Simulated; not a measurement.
# Ba2ZnP2: the cost of one run

Program: an electronic-structure code. Level of theory: DFT PBE, scalar-relativistic, plane waves, PAW, unless a step names another level. These are calculated values, not measurements.

2 further runs of the same task are left out: 1 that didn't finish, 1 set aside as unsound or not needed.

**1. Starting point**

The structure is tetragonal, space group I4/mmm (No. 139). Conventional cell: a = 4.689 Å, b = 4.689 Å, c = 15.535 Å, α = 90.00°, β = 90.00°, γ = 90.00°. Ba (site symmetry 4mm) has 5 P at 3.17 to 3.32 Å as nearest neighbours. Zn (site symmetry 4/mmm) has 2 P at 2.21 Å as nearest neighbours. Around P (site symmetry 4mm) lie 1 Zn at 2.21 Å and 1 Ba at 3.17 Å.

Coordinates:

```xyz
5
Lattice="-2.3445 2.3445 7.7675 2.3445 -2.3445 7.7675 2.3445 2.3445 -7.7675" Properties=species:S:1:pos:R:3 pbc="T T T"
Ba    0.0000    0.0000    5.3809
Ba    0.0000    0.0000   10.1541
Zn    0.0000    0.0000    0.0000
P     0.0000    0.0000    2.2143
P     0.0000    0.0000   13.3207
```

It came out lowest among 32 distinct ends of the trial cells. At a tolerance of 0.02 Å it has space group I4/mmm (No. 139).

**2. Relaxing to 0.001 eV/Å, on the response runs' mesh and smearing**

The input, input.yaml:

```yaml
crystal:
  lattice:
    - [-2.3444643128, 2.3444643128, 7.7674891112]
    - [2.3444643128, -2.3444643128, 7.7674891112]
    - [2.3444643128, 2.3444643128, -7.7674891112]
  atoms:
    - { symbol: Ba, position: [0.3463731363, 0.3463731363, 0.0] }
    - { symbol: Ba, position: [0.6536268637, 0.6536268637, 0.0] }
    - { symbol: Zn, position: [0.0, 0.0, 0.0] }
    - { symbol: P, position: [0.1425371179, 0.1425371179, 0.0] }
    - { symbol: P, position: [0.8574628821, 0.8574628821, 0.0] }
basis:
  ecutwfc: 420
kpoints:
  mp_grid: { grid: [10, 10, 10] }
hamiltonian:
  xc: pbe
scf:
  occupations: { method: fixed }
output:
  forces: true
  stress: true
  eigenvalues: true
relax:
  adjacent_minimum: "off"
  f_tol: 0.001
  max_steps: 60
  cell: { stress_tol: 0.01 }
```

Command:

```console
$ dft run input.yaml --threads 3 --pin off --max-ram 7680MiB --backend cpu --events-out ev --progress --plain --runs-dir out
```

**Question.** How long does this run take on 3 threads of Arm Neoverse V2, shared host, and how much memory does it need?

About 54 s, with a peak of 0.71 GiB.
